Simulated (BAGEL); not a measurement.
**A workflow on C4H3F3 (SMILES FC1=CCC1(F)F)**

We compute the energy (HF/6-31G), then a single-point energy (NEVPT2(2,2)/6-31G) of C4H3F3. 

The results are computed with BAGEL 1.2.2.

5 further runs of the same task are left out: 2 that didn't finish, 3 set aside as unsound or not needed.

**1. The molecule**

The species is C4H3F3 (10 atoms), meant as a singlet with charge 0. SMILES: `FC1=CCC1(F)F`. Geometry: relaxed at PBE0-D4/def2-TZVP.

Bond lengths: F1–C2 1.313 Å, C2–C3 1.327 Å, C3–C4 1.521 Å, C2–C5 1.499 Å, C4–C5 1.546 Å, C5–F6 1.350 Å, C5–F7 1.350 Å, C3–H8 1.080 Å, C4–H9 1.091 Å, C4–H10 1.091 Å. Some angles: F1–C2–C3 134.8°, F1–C2–C5 130.2°, C3–C2–C5 95.0°, C2–C3–C4 93.3°, C3–C4–C5 85.8°, C2–C5–C4 85.9°, C2–C5–F6 116.3°, C2–C5–F7 116.4°, C4–C5–F6 115.5°, C4–C5–F7 115.5°.

**2. The energy at HF/6-31G (DKH2, density fitting with AutoAux) (run 1)**

input.json reads:

```json
{ "bagel" : [

{
  "title" : "molecule",
  "basis" : "6-31g",
  "df_basis" : "6-31g-autoaux.json",
  "dkh" : true,
  "geometry" : [
    { "atom" : "F", "xyz" : [ -3.57271621, -2.80813302,  0.17007535 ] },
    { "atom" : "C", "xyz" : [ -1.49042699, -1.45981343,  0.17687837 ] },
    { "atom" : "C", "xyz" : [  0.87135272, -1.85892359,  0.92143046 ] },
    { "atom" : "C", "xyz" : [  1.73854803,  0.76685086,  0.13530439 ] },
    { "atom" : "C", "xyz" : [ -1.02460950,  1.18807081, -0.71771798 ] },
    { "atom" : "F", "xyz" : [ -2.28354505,  3.03565605,  0.51041503 ] },
    { "atom" : "F", "xyz" : [ -1.35228801,  1.61571584, -3.21064469 ] },
    { "atom" : "H", "xyz" : [  1.85438825, -3.43363237,  1.76953954 ] },
    { "atom" : "H", "xyz" : [  2.32209546,  2.01803853,  1.66730536 ] },
    { "atom" : "H", "xyz" : [  3.09404858,  0.83903840, -1.41710562 ] }
  ]
},
{ "title" : "hf" },
{ "title" : "print", "file" : "orbitals.molden", "orbitals" : true }

]}
```

The basis set 6-31G is read from a file made from the Basis Set Exchange's data (not shown).

The run is started by

```console
$ BAGEL_NUM_THREADS=1 BAGEL input.json > input.out
```

The program printed:

```text
* using 1 threads per process

  ===============================================================
  ===============================================================

  *** Geometry ***

  { "atom" : "F", "xyz" : [     -3.572716,     -2.808133,      0.170075 ] },
  { "atom" : "C", "xyz" : [     -1.490427,     -1.459813,      0.176878 ] },
  { "atom" : "C", "xyz" : [      0.871353,     -1.858924,      0.921430 ] },
  { "atom" : "C", "xyz" : [      1.738548,      0.766851,      0.135304 ] },
  { "atom" : "C", "xyz" : [     -1.024609,      1.188071,     -0.717718 ] },
  { "atom" : "F", "xyz" : [     -2.283545,      3.035656,      0.510415 ] },
  { "atom" : "F", "xyz" : [     -1.352288,      1.615716,     -3.210645 ] },
  { "atom" : "H", "xyz" : [      1.854388,     -3.433632,      1.769540 ] },
  { "atom" : "H", "xyz" : [      2.322095,      2.018039,      1.667305 ] },
  { "atom" : "H", "xyz" : [      3.094049,      0.839038,     -1.417106 ] },

  Number of auxiliary basis functions:      597

  Since a DF basis is specified, we compute 2- and 3-index integrals:
    o Being stored without compression. Storage requirement is 0.023 GB

  Number of basis functions:       69
  Number of electrons      :       54

    * METHOD: MOLECULE                             0.23

  *** RHF ***

  === Nuclear Repulsion ===
   311.8923001846

      * DIIS with orbital gradients will be used.

  === RHF iteration (6-31g) ===
      0       -451.32818089          0.02408223           0.07
      1       -451.51125519          0.01581461           0.07
      2       -451.60029922          0.00167616           0.07
      3       -451.60274230          0.00042125           0.07
      4       -451.60287673          0.00014598           0.07
      5       -451.60289466          0.00004765           0.06
      6       -451.60289638          0.00002268           0.06
      7       -451.60289681          0.00000499           0.07
      8       -451.60289685          0.00000238           0.06
      9       -451.60289685          0.00000111           0.07
     10       -451.60289685          0.00000036           0.07
     11       -451.60289685          0.00000014           0.06
     12       -451.60289685          0.00000005           0.06
     13       -451.60289685          0.00000002           0.07
     14       -451.60289685          0.00000000           0.07
    * SCF iteration converged.

    * Permanent dipole moment:
           (   -1.350598,     0.456077,    -0.511871) a.u.

    * METHOD: HF                                   1.20

    * METHOD: PRINT                                0.01

  ===============================================================
```

Run time: 1.6 s. Hardware: 1 thread of Arm Neoverse V2, shared host.

**3. The energy at NEVPT2(2,2)/6-31G (DKH2, density fitting with AutoAux) (run 2)**

calc.json reads:

```json
{ "bagel": [

{
  "title": "molecule",
  "basis": "6-31g",
  "df_basis": "6-31g-autoaux.json",
  "dkh": true,
  "geometry": [
    { "atom": "F", "xyz": [ -3.57271621, -2.80813302,  0.17007535 ] },
    { "atom": "C", "xyz": [ -1.49042699, -1.45981343,  0.17687837 ] },
    { "atom": "C", "xyz": [  0.87135272, -1.85892359,  0.92143046 ] },
    { "atom": "C", "xyz": [  1.73854803,  0.76685086,  0.13530439 ] },
    { "atom": "C", "xyz": [ -1.02460950,  1.18807081, -0.71771798 ] },
    { "atom": "F", "xyz": [ -2.28354505,  3.03565605,  0.51041503 ] },
    { "atom": "F", "xyz": [ -1.35228801,  1.61571584, -3.21064469 ] },
    { "atom": "H", "xyz": [  1.85438825, -3.43363237,  1.76953954 ] },
    { "atom": "H", "xyz": [  2.32209546,  2.01803853,  1.66730536 ] },
    { "atom": "H", "xyz": [  3.09404858,  0.83903840, -1.41710562 ] }
  ]
},
{ "title": "hf" },
{ "title": "casscf", "nstate": 1, "nact": 2, "nclosed": 26, "active": [27, 28], "thresh": 1.0e-7, "maxiter": 200, "natocc": true },
{
  "title": "nevpt2",
  "nstate": 1,
  "nact": 2,
  "nclosed": 26,
  "active": [27, 28],
  "thresh": 1.0e-7,
  "maxiter": 200,
  "natocc": true,
  "ncore": 7
}

]}
```

The basis set 6-31G is read from a file made from the Basis Set Exchange's data (not shown).

The run is started by

```console
$ BAGEL_NUM_THREADS=1 BAGEL calc.json > calc.out
```

The program printed:

```text
* using 1 threads per process

  ===============================================================
  ===============================================================

  *** Geometry ***

  { "atom" : "F", "xyz" : [     -3.572716,     -2.808133,      0.170075 ] },
  { "atom" : "C", "xyz" : [     -1.490427,     -1.459813,      0.176878 ] },
  { "atom" : "C", "xyz" : [      0.871353,     -1.858924,      0.921430 ] },
[... 6 lines of this table left out ...]
  { "atom" : "H", "xyz" : [      3.094049,      0.839038,     -1.417106 ] },

  Number of auxiliary basis functions:      597

  Since a DF basis is specified, we compute 2- and 3-index integrals:
    o Being stored without compression. Storage requirement is 0.023 GB

  Number of basis functions:       69
  Number of electrons      :       54

    * METHOD: MOLECULE                             0.23

  *** RHF ***

[... 11 lines left out ...]
    * SCF iteration converged.
[... 1 line left out ...]
    * Permanent dipole moment:
[... 23 lines left out ...]
      1  0      -451.63261918     5.89e-04      0.30
[... 11 lines of this table left out ...]
      7  0      -451.63329951     4.81e-08      0.25

    * Second-order optimization converged. *

     guess   0:   closed 1.                   open ..

  === FCI iteration ===

      0  0      -451.60205648     7.17e-02      0.00
      1  0      -451.63329936     1.31e-04      0.00
      2  0 *    -451.63329951     5.39e-16      0.00

     * ci vector, state   0, <S^2> = 0.0000
       2.     0.9770747624
       .2    -0.2128964742

    * METHOD: CASSCF                               2.28

    * freezing 7 orbitals

  === DF-NEVPT2 calculation ===

    * 3-index integral transformation done
    * assembly done

      NEVPT2 correlation energy:   -0.6750805013      0.13

          (+0)     -0.5958740320
          (+0)'    -0.0328823891
          (+1)     -0.0151193720
          (+1)'    -0.0000000971
          (+2)     -0.0009940790
          (-1)     -0.0281236318
          (-1)'    -0.0000001314
          (-2)     -0.0020867687

      NEVPT2 total energy:       -452.3083800069

    * METHOD: NEVPT2                               0.25

  ===============================================================
```

Run time: 4.2 s. Hardware: 1 thread of Arm Neoverse V2, shared host.

**4. What came out**

| quantity | value |
| --- | --- |
| run 1, HF/6-31G: total energy | -451.60290 Eh |
| run 1, HF/6-31G: dipole moment | 3.85 D |
| run 1, HF/6-31G: HOMO energy | -10.98 eV |
| run 1, HF/6-31G: LUMO energy | 3.68 eV |
| run 1, HF/6-31G: HOMO–LUMO gap | 14.65 eV |
| run 2, NEVPT2(2,2)/6-31G: total energy | -452.30838 Eh |
